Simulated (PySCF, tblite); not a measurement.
# C₃H₁₅BO₂Si₃: geometry, infrared bands and NMR shifts

What infrared bands and NMR shifts should C₃H₁₅BO₂Si₃ (`COB(OC)C([SiH3])([SiH3])[SiH3]`) show?

Programs: tblite 0.8.0 and PySCF 2.14.0, with density-fitted response routines of our own. Each step states its level of theory. These are calculated values for one molecule in the gas phase, unless marked as measured. Atoms are numbered from 0 throughout.

**1. Starting geometry**

24 atoms, charge 0, multiplicity 1; geometry from: force field or distance geometry start.

Bonds of the start (Å): C0–O1 1.41, O1–B2 1.48, B2–O3 1.46, O3–C4 1.41, B2–C5 1.62, C5–Si6 1.87, C5–Si7 1.86, C5–Si8 1.87, C0–H9 1.12, C0–H10 1.11, C0–H11 1.11, C4–H12 1.11, C4–H13 1.10, C4–H14 1.11, Si6–H15 1.48, Si6–H16 1.47, Si6–H17 1.47, Si7–H18 1.47, Si7–H19 1.47, Si7–H20 1.48, Si8–H21 1.48, Si8–H22 1.49, Si8–H23 1.47.

**2. Geometry optimisation with GFN2-xTB**

Job settings and geometry (Å):

```
{"job": {"kind": "relax", "xc": "GFN2-xTB", "basis": "xTB"}, "charge": 0, "multiplicity": 1}
C      2.089300     1.674500    -1.068100
O      1.435400     0.445200    -1.286100
B      0.782300     0.019600    -0.023000
O      1.590200    -0.559600     1.043900
C      1.844500    -1.918800     0.750100
C     -0.838400     0.069100     0.083000
Si    -1.435100    -0.455500     1.779100
Si    -1.565100    -1.075200    -1.188400
Si    -1.469000     1.796600    -0.230300
H      1.359400     2.482200    -0.792900
H      2.566200     1.980000    -2.017100
H      2.878400     1.592400    -0.295700
H      2.440000    -2.013800    -0.181500
H      2.450500    -2.357600     1.562300
H      0.903800    -2.503100     0.670900
H     -0.843300     0.413100     2.819900
H     -1.057100    -1.850600     2.052400
H     -2.902300    -0.351800     1.842800
H     -1.119800    -2.454000    -0.940400
H     -1.140700    -0.660000    -2.530600
H     -3.042300    -1.025000    -1.107700
H     -2.940000     1.819400    -0.100700
H     -0.882000     2.736900     0.758900
H     -1.116500     2.215500    -1.593000
```

On the command line:

```
$ OMP_NUM_THREADS=1 python probes_run.py task.json out
```

One launch serves the whole session: the jobs run in the order shown.

The log of the run:

```text
step      E/eV     max force
  0    -779.42742    2.428
  1    -779.63910    1.585
  2    -779.74947    0.579
  3    -779.77132    0.461
  4    -779.81890    0.455
  5    -779.84141    0.454
  6    -779.87807    0.425
  7    -779.89771    0.369
  8    -779.91564    0.310
  9    -779.93133    0.295
 10    -779.95065    0.327
 11    -779.97144    0.311
 12    -779.99577    0.310
 13    -780.02479    0.335
 14    -780.05614    0.388
 15    -780.08334    0.436
 16    -780.10514    0.317
 17    -780.12035    0.332
 18    -780.13632    0.297
 19    -780.16186    0.541
 20    -780.20133    0.633
 21    -780.25308    0.535
 22    -780.31446    0.491
 23    -780.33077    0.322
 24    -780.35611    0.280
 25    -780.37129    0.273
 26    -780.38660    0.307
 27    -780.40667    0.331
 28    -780.43156    0.329
 29    -780.45837    0.382
 30    -780.48043    0.346
 31    -780.49917    0.275
 32    -780.51578    0.606
 33    -780.53883    0.362
 34    -780.55601    0.252
 35    -780.57724    0.288
 36    -780.58888    0.346
 37    -780.60653    0.402
 38    -780.61952    0.377
 39    -780.63782    0.256
 40    -780.65408    0.256
 41    -780.67130    0.276
 42    -780.68628    0.270
 43    -780.70295    0.312
 44    -780.71988    0.295
 45    -780.73889    0.315
 46    -780.74806    0.216
 47    -780.75536    0.170
 48    -780.76056    0.204
 49    -780.76635    0.178
 50    -780.76906    0.108
 51    -780.77040    0.075
 52    -780.77136    0.070
 53    -780.77250    0.087
 54    -780.77376    0.092
 55    -780.77507    0.080
 56    -780.77636    0.068
 57    -780.77770    0.066
 58    -780.77912    0.087
 59    -780.78052    0.091
 60    -780.78183    0.078
 61    -780.78309    0.081
 62    -780.78433    0.066
 63    -780.78543    0.072
 64    -780.78629    0.064
 65    -780.78698    0.054
 66    -780.78760    0.050
 67    -780.78816    0.043
 68    -780.78860    0.039
 69    -780.78893    0.040
 70    -780.78919    0.033
 71    -780.78943    0.031
 72    -780.78962    0.028
 73    -780.78976    0.025
 74    -780.78989    0.027
 75    -780.79003    0.026
 76    -780.79017    0.030
 77    -780.79032    0.027
 78    -780.79046    0.023
 79    -780.79062    0.030
 80    -780.79085    0.042
 81    -780.79119    0.056
 82    -780.79163    0.053
 83    -780.79208    0.039
 84    -780.79244    0.037
 85    -780.79277    0.038
 86    -780.79312    0.054
 87    -780.79353    0.050
 88    -780.79390    0.037
 89    -780.79420    0.045
 90    -780.79450    0.045
 91    -780.79487    0.038
 92    -780.79527    0.040
 93    -780.79558    0.029
 94    -780.79578    0.033
 95    -780.79596    0.033
 96    -780.79620    0.038
 97    -780.79648    0.034
 98    -780.79669    0.033
 99    -780.79682    0.023
100    -780.79691    0.020
101    -780.79702    0.022
102    -780.79714    0.024
103    -780.79733    0.033
104    -780.79761    0.036
105    -780.79803    0.042
106    -780.79849    0.044
107    -780.79890    0.039
108    -780.79918    0.039
109    -780.79937    0.058
110    -780.79964    0.035
111    -780.79992    0.029
112    -780.80010    0.038
113    -780.80029    0.029
114    -780.80047    0.032
115    -780.80071    0.029
116    -780.80091    0.018
117    -780.80103    0.025
118    -780.80111    0.025
119    -780.80120    0.022
120    -780.80130    0.018
121    -780.80141    0.019
122    -780.80151    0.020
123    -780.80160    0.032
124    -780.80167    0.024
125    -780.80175    0.019
126    -780.80182    0.015
127    -780.80187    0.013
128    -780.80191    0.013
129    -780.80197    0.012
130    -780.80204    0.014
131    -780.80212    0.014
132    -780.80217    0.013
133    -780.80223    0.016
134    -780.80229    0.017
135    -780.80234    0.012
136    -780.80237    0.009
```

Relaxation path: (not every step is listed)

| step | energy from step 0 (eV) | largest force (eV/Å) |
| --- | --- | --- |
| 0 | 0.0000 | 2.4277 |
| 1 | -0.2117 | 1.5853 |
| 2 | -0.3220 | 0.5792 |
| 3 | -0.3439 | 0.4611 |
| 4 | -0.3915 | 0.4554 |
| 5 | -0.4140 | 0.4544 |
| 6 | -0.4506 | 0.4254 |
| 7 | -0.4703 | 0.3693 |
| 8 | -0.4882 | 0.3097 |
| 20 | -0.7739 | 0.6326 |
| 32 | -1.0884 | 0.6059 |
| 44 | -1.2925 | 0.2953 |
| 56 | -1.3489 | 0.0685 |
| 68 | -1.3612 | 0.0394 |
| 80 | -1.3634 | 0.0416 |
| 92 | -1.3678 | 0.0396 |
| 104 | -1.3702 | 0.0360 |
| 116 | -1.3735 | 0.0181 |
| 128 | -1.3745 | 0.0128 |
| 131 | -1.3747 | 0.0136 |
| 132 | -1.3748 | 0.0135 |
| 133 | -1.3748 | 0.0162 |
| 134 | -1.3749 | 0.0171 |
| 135 | -1.3749 | 0.0117 |
| 136 | -1.3750 | 0.0094 |

Close pairs (by a distance rule), those that changed most:

```csv
bond,before (Å),after (Å),change (Å)
O1–B2,1.484,1.364,-0.120
B2–O3,1.458,1.357,-0.101
C5–Si8,1.865,1.920,+0.055
B2–C5,1.625,1.576,-0.049
C5–Si7,1.858,1.898,+0.040
C0–H9,1.123,1.091,-0.032
C5–Si6,1.873,1.898,+0.025
Si8–H22,1.486,1.463,-0.023
```

The next job starts from the end point, and lists it.

**3. Harmonic vibrations with GFN2-xTB**

Job settings and geometry (Å):

```
{"job": {"kind": "ir", "xc": "GFN2-xTB", "basis": "xTB"}, "charge": 0, "multiplicity": 1}
C      2.273481     1.924446    -0.852153
O      0.978643     1.439015    -0.582481
B      0.691340     0.180024    -0.143309
O      1.746791    -0.651151     0.049307
C      1.702310    -1.960253     0.548734
C     -0.858678    -0.015747     0.065447
Si    -1.288679    -0.500840     1.849774
Si    -1.608980    -1.245215    -1.170620
Si    -1.542391     1.737498    -0.317221
H      2.237481     3.012946    -0.794218
H      2.586141     1.623015    -1.855193
H      2.991642     1.535881    -0.127618
H      2.577625    -2.487238     0.162436
H      1.744684    -1.946338     1.641816
H      0.796411    -2.483243     0.238042
H     -0.489825     0.272547     2.811256
H     -1.023917    -1.924628     2.112917
H     -2.708780    -0.259532     2.116859
H     -1.263275    -2.639633    -0.843586
H     -1.124388    -0.994629    -2.533493
H     -3.070882    -1.152381    -1.158798
H     -3.002455     1.676615    -0.115820
H     -1.028928     2.742912     0.612775
H     -1.327108     2.135691    -1.707298
```

The log of the run:

```text
mode    cm-1     km/mol
  1     -24.4      0.18
  2      30.6      0.09
  3      81.4      0.40
  4      91.2      0.22
  5     107.2      1.47
  6     116.3      4.19
  7     138.3      0.45
  8     150.5      1.73
  9     154.9      1.65
 10     178.8      1.46
 11     183.4      1.62
 12     200.5      1.34
 13     201.6      4.00
 14     249.2      0.95
 15     270.6      0.39
 16     364.6      1.34
 17     418.3     14.21
 18     509.6     10.17
 19     517.3     77.68
 20     520.0      3.92
 21     533.8     55.58
 22     540.6     58.55
 23     550.2      5.18
 24     566.9      1.17
 25     591.2     22.78
 26     758.9    250.49
 27     777.7    164.12
 28     785.7     29.55
 29     792.8    464.23
 30     803.1    109.43
 31     806.4    157.60
 32     813.9    375.70
 33     821.9     94.51
 34     835.2    212.48
 35     843.8    467.29
 36     859.0    166.83
 37     884.8    379.82
 38    1015.0     76.70
 39    1086.3    113.33
 40    1124.7     17.37
 41    1131.6      9.05
 42    1143.6     45.58
 43    1150.9      6.47
 44    1207.7    394.44
 45    1255.0    504.36
 46    1397.5      5.47
 47    1415.1     17.88
 48    1465.5      3.17
 49    1473.1      3.98
 50    1476.5      9.14
 51    1478.1      2.84
 52    2158.0    232.18
 53    2163.9     93.70
 54    2188.0    675.76
 55    2205.6    276.45
 56    2221.7    232.67
 57    2241.6     16.83
 58    2253.4    613.18
 59    2262.9    527.65
 60    2271.4    308.21
 61    2942.1     30.88
 62    2952.3     34.82
 63    2972.6     25.50
 64    2974.3     30.53
 65    2980.0     29.52
 66    2990.9     24.34
```

The strongest bands and the atoms that carry them (share of the mass-weighted mode):

```csv
cm⁻¹,km/mol,atoms
793,464.2,"H16 24 %, H15 23 %, H18 18 %, H19 18 %"
844,467.3,"H23 19 %, H21 16 %, H18 11 %"
885,379.8,C5 78 %
1208,394.4,"B2 40 %, O1 36 %"
1255,504.4,"B2 49 %, O3 32 %"
2188,675.8,"H16 63 %, H18 21 %, H15 11 %"
2253,613.2,"H20 52 %, H17 41 %"
2263,527.6,H22 82 %
```

**4. NMR shieldings: PBE0/pcSseg-1**

The job, as its differences from that of step 3:

```diff
@@ -1,2 +1,2 @@
-{"job": {"kind": "ir", "xc": "GFN2-xTB", "basis": "xTB"}, "charge": 0, "multiplicity": 1}
+{"job": {"kind": "nmr", "xc": "PBE0", "basis": "pcSseg-1"}, "charge": 0, "multiplicity": 1}
 C      2.273481     1.924446    -0.852153
```

Level: GIAO PBE0/pcSseg-1 NMR shielding, non-relativistic, gas phase.

The log of the run:

```text
coarse grid: 20688 points
cycle   1  E = -1166.2410841235  dE =  7.355e-01  |g| = 7.821e-01  |ddm| = 4.248e+00
cycle   2  E = -1166.1198884962  dE =  1.212e-01  |g| = 1.117e+00  |ddm| = 1.579e+00
cycle   3  E = -1166.3551960807  dE = -2.353e-01  |g| = 7.930e-02  |ddm| = 1.065e+00
cycle   4  E = -1166.3560713678  dE = -8.753e-04  |g| = 3.917e-02  |ddm| = 7.766e-02
cycle   5  E = -1166.3563663398  dE = -2.950e-04  |g| = 1.220e-02  |ddm| = 3.617e-02
cycle   6  E = -1166.3563963753  dE = -3.004e-05  |g| = 2.973e-03  |ddm| = 1.282e-02
cycle   7  E = -1166.3563981311  dE = -1.756e-06  |g| = 5.696e-04  |ddm| = 2.384e-03
final grid: 183608 points
cycle   8  E = -1166.4260665034  dE = -3.717e-05  |g| = 1.224e-02  |ddm| = 3.146e-02
cycle   9  E = -1166.4260365407  dE =  2.996e-05  |g| = 1.760e-02  |ddm| = 1.971e-02
cycle  10  E = -1166.4260950886  dE = -5.855e-05  |g| = 1.476e-03  |ddm| = 1.240e-02
cycle  11  E = -1166.4260955808  dE = -4.922e-07  |g| = 1.832e-04  |ddm| = 1.398e-03
cycle  12  E = -1166.4260955877  dE = -6.913e-09  |g| = 6.421e-05  |ddm| = 2.042e-04
cycle  13  E = -1166.4260955885  dE = -8.258e-10  |g| = 2.748e-05  |ddm| = 1.067e-04
converged SCF energy = -1166.4260955885

GIAO shielding tensors (ppm)
atom      isotropic    diamagn.    paramagn.     s11        s22        s33       span
  0 C      133.677     241.509    -107.831    104.120    112.787    184.125     80.005
  1 O      215.784     402.928    -187.144    121.821    226.139    299.391    177.570
  2 B       73.218     199.137    -125.919     53.892     80.550     85.212     31.320
  3 O      225.735     397.630    -171.895     55.334    283.205    338.665    283.330
  4 C      130.689     246.283    -115.593    105.255    107.705    179.108     73.853
  5 C      204.526     269.543     -65.017    192.222    194.401    226.955     34.733
  6 Si     420.574     881.839    -461.265    380.338    399.651    481.732    101.393
  7 Si     421.877     881.608    -459.731    381.266    399.444    484.921    103.655
  8 Si     417.921     881.543    -463.622    384.768    386.350    482.646     97.879
  9 H       28.038      28.401      -0.363     23.491     26.063     34.560     11.069
 10 H       28.112      28.804      -0.691     23.762     25.501     35.074     11.312
 11 H       27.641      29.448      -1.807     23.032     26.332     33.558     10.526
 12 H       27.670      28.744      -1.074     23.240     25.665     34.104     10.864
 13 H       27.745      30.342      -2.597     24.106     25.575     33.554      9.447
 14 H       27.440      32.620      -5.180     22.925     28.085     31.310      8.384
 15 H       27.619      30.701      -3.082     24.128     25.433     33.297      9.169
 16 H       27.432      30.855      -3.423     23.759     25.994     32.544      8.785
 17 H       27.684      30.469      -2.786     23.867     25.621     33.562      9.695
 18 H       27.351      30.449      -3.098     23.317     26.040     32.696      9.379
 19 H       27.622      30.407      -2.785     23.924     25.544     33.400      9.477
 20 H       27.685      30.292      -2.608     23.980     25.507     33.567      9.587
 21 H       27.948      30.936      -2.988     24.203     25.996     33.646      9.443
 22 H       27.624      30.939      -3.315     24.247     25.757     32.868      8.620
 23 H       27.540      30.912      -3.373     24.075     25.739     32.805      8.730
```

Run time: 82 s. Hardware: 1 thread of Arm Neoverse V2, shared host; peak memory 1.2 GiB.

Shifts follow as δ = σ(reference) − σ, with reference shieldings (ppm) from runs at the same level and on the same kind of geometry: ¹H TMS 31.72, ¹³C TMS 186.9, ²⁹Si TMS 349.2, ¹⁷O H2O 336.1, ¹¹B BF3·OEt2 100.1. The references are single molecules in the gas phase, so shifts against H2O, NH3, PH3, H3PO4 or CFCl3 are not on the usual liquid scales and can be off by tens of ppm. Atoms listed in one row are averaged.

```csv
atoms,environment,σ (ppm),δ (ppm),δ scaled to CDCl3
"C0, C4",methyl carbon bonded to O,132.2,54.7,51.5
C5,fully substituted sp3 carbon bonded to B and 3 Si,204.5,-17.6,-19.1
"H15, H16, H17, H18, H19 and 4 more",hydrogen on a silicon bonded to C,27.61,4.11,–
"H9, H10, H11, H12, H13, H14",hydrogen on a methyl carbon bonded to O,27.77,3.94,3.82
"O1, O3","oxygen bonded to C, B",220.8,115.3,–
B2,"boron bonded to C, 2 O",73.2,26.8,–
"Si6, Si7, Si8","silicon bonded to C, 3 H",420.1,-71.0,–
```

The scaled column applies a straight-line fit of computed shieldings to shifts measured in CDCl3 (root-mean-square error 0.16 ppm for H, 1.9 ppm for C).

Charges from the same density, by scheme (e):

```
        atoms  Mulliken    IAO  Hirshfeld  ESP fit
       C0, C4     -0.01  -0.20      -0.03    -0.24
       O1, O3     -0.54  -0.39      -0.16    -0.31
           B2      0.83   0.46       0.23     0.65
           C5     -1.34  -0.90      -0.29    -0.46
Si6, Si7, Si8      0.49   0.60       0.29     0.32
```

Mayer bond orders: C0–O1 0.88, O1–B2 1.10, B2–O3 1.15, O3–C4 0.89, B2–C5 0.85, C5–Si6 0.87, C5–Si7 0.87, C5–Si8 0.84.

Orbitals, density, ELF and potential are computed afterwards from the orbital file.

Frontier orbitals at PBE0/pcSseg-1, with the share of their density that lies nearest to each atom:

| orbital | energy (eV) | lies on |
| --- | --- | --- |
| HOMO | -8.32 | C5 26 %; O3 16 %; H21 10 % |
| LUMO | 0.25 | C5 9 %; 5 H atoms about 7 % each; Si6, Si7 about 6 % each |

ELF in a plane through or near 9 of the atoms.

Values, 10 rows by 14 columns:
```
0.00 0.00 0.00 0.00 0.00 0.00 0.00 0.00 0.00 0.00 0.00 0.00 0.00 0.00
0.00 0.00 0.00 0.00 0.00 0.00 0.00 0.00 0.03 0.08 0.00 0.00 0.00 0.00
0.00 0.00 0.00 0.00 0.00 0.02 0.22 0.19 0.94 1.00 0.66 0.00 0.00 0.00
0.00 0.00 0.86 0.96 0.01 0.07 0.24 0.61 0.23 0.83 0.05 0.00 0.00 0.00
0.00 0.00 0.66 0.85 0.57 0.58 0.16 0.78 0.71 0.14 0.01 0.01 0.00 0.00
0.00 0.00 0.43 0.98 0.41 0.18 0.47 0.80 0.69 0.26 0.04 0.01 0.00 0.00
0.00 0.00 0.05 0.19 0.16 0.89 0.73 0.07 0.02 0.30 0.27 0.01 0.00 0.00
0.00 0.00 0.00 0.00 0.00 0.07 0.38 0.63 0.46 0.01 0.01 0.00 0.00 0.00
0.00 0.00 0.00 0.00 0.00 0.42 0.45 0.03 0.00 0.00 0.00 0.00 0.00 0.00
0.00 0.00 0.00 0.00 0.00 0.00 0.00 0.00 0.00 0.00 0.00 0.00 0.00 0.00
```
The map spans 12.3 Å across and 12.1 Å up, centred on the molecule. Atoms in the plane (x, y in Å): C0 (-3.1, 0.5), O1 (-1.7, 0.8), B2 (-0.7, -0.2), O3 (-1.1, -1.5), C4 (-0.3, -2.6), C5 (0.7, 0.4), Si8 (0.4, 2.3), H9 (-3.5, 1.4), H21 (1.7, 3.0).

log10 of the density (e/Å³) in the same plane.

Values, 10 rows by 14 columns:
```
-4.0 -4.0 -4.0 -4.0 -4.0 -4.0 -4.0 -4.0 -4.0 -4.0 -4.0 -4.0 -4.0 -4.0
-4.0 -4.0 -4.0 -4.0 -4.0 -3.4 -2.9 -2.6 -2.5 -2.5 -3.1 -4.0 -4.0 -4.0
-4.0 -4.0 -3.9 -3.7 -3.3 -2.3 -1.3 -1.0 -0.7 -0.9 -2.0 -3.3 -4.0 -4.0
-4.0 -3.3 -1.7 -1.2 -1.7 -1.4 -0.7  2.2 -0.2 -0.9 -2.0 -2.9 -4.0 -4.0
-4.0 -2.8 -0.9  0.3  0.0  1.2 -0.5 -0.1  0.0 -1.1 -1.8 -2.4 -3.4 -4.0
-4.0 -3.1 -1.3  0.0 -0.5 -0.5  0.7 -0.2 -0.3 -0.9 -1.6 -2.4 -3.6 -4.0
-4.0 -3.9 -2.5 -1.8 -1.3  0.3  0.4 -0.9 -1.4 -1.3 -1.7 -2.6 -3.9 -4.0
-4.0 -4.0 -4.0 -3.9 -2.4 -1.2  0.3  0.0 -1.0 -2.3 -2.6 -3.3 -4.0 -4.0
-4.0 -4.0 -4.0 -4.0 -3.1 -1.8 -1.2 -1.8 -2.6 -3.7 -4.0 -4.0 -4.0 -4.0
-4.0 -4.0 -4.0 -4.0 -4.0 -3.9 -3.6 -3.9 -4.0 -4.0 -4.0 -4.0 -4.0 -4.0
```
The map spans 12.3 Å across and 12.1 Å up, centred on the molecule. Atoms in the plane (x, y in Å): C0 (-3.1, 0.5), O1 (-1.7, 0.8), B2 (-0.7, -0.2), O3 (-1.1, -1.5), C4 (-0.3, -2.6), C5 (0.7, 0.4), Si8 (0.4, 2.3), H9 (-3.5, 1.4), H21 (1.7, 3.0).

On the surface of density 0.002 e/bohr³ the electrostatic potential runs from -0.65 V near O3 to 0.95 V near H19.

**5. Summary of results**

| quantity | value |
| --- | --- |
| strongest single infrared mode (GFN2-xTB) | 2188 cm⁻¹, 676 km/mol |
| zero-point energy (GFN2-xTB) | 103.9 kcal/mol |
| ¹³C shifts against TMS (PBE0/pcSseg-1, means over atoms taken as alike) | 54.7, -17.6 ppm |
| ¹H shifts against TMS (PBE0/pcSseg-1, means over atoms taken as alike) | 4.11, 3.94 ppm |
| ¹⁷O shifts against H2O (PBE0/pcSseg-1, means over atoms taken as alike) | 115.3 ppm |
| ¹¹B shifts against BF3·OEt2 (PBE0/pcSseg-1) | 26.8 ppm |
| ²⁹Si shifts against TMS (PBE0/pcSseg-1, means over atoms taken as alike) | -71.0 ppm |
| surface potential, least and greatest | -0.65 V and 0.95 V |

In words: The optimisation took 136 steps and gained 1.375 eV; among the close pairs (by a distance rule), O1–B2 changed most, from 1.484 to 1.364 Å. The lowest mode is imaginary (24i cm⁻¹), so the xTB geometry is not a minimum. The strongest single mode, at 2188 cm⁻¹, moves mainly H16. GFN2-xTB is a fitted tight-binding method: band positions and strengths are rough. Its intensities can rank the bands wrongly. The most deshielded carbon is C0, C4 (mean) (methyl carbon bonded to O), at 54.7 ppm: pulled downfield by the heteroatom. At PBE0/pcSseg-1: The widest tensor belongs to O1, O3: span 230 ppm, with a paramagnetic part of -180 ppm.
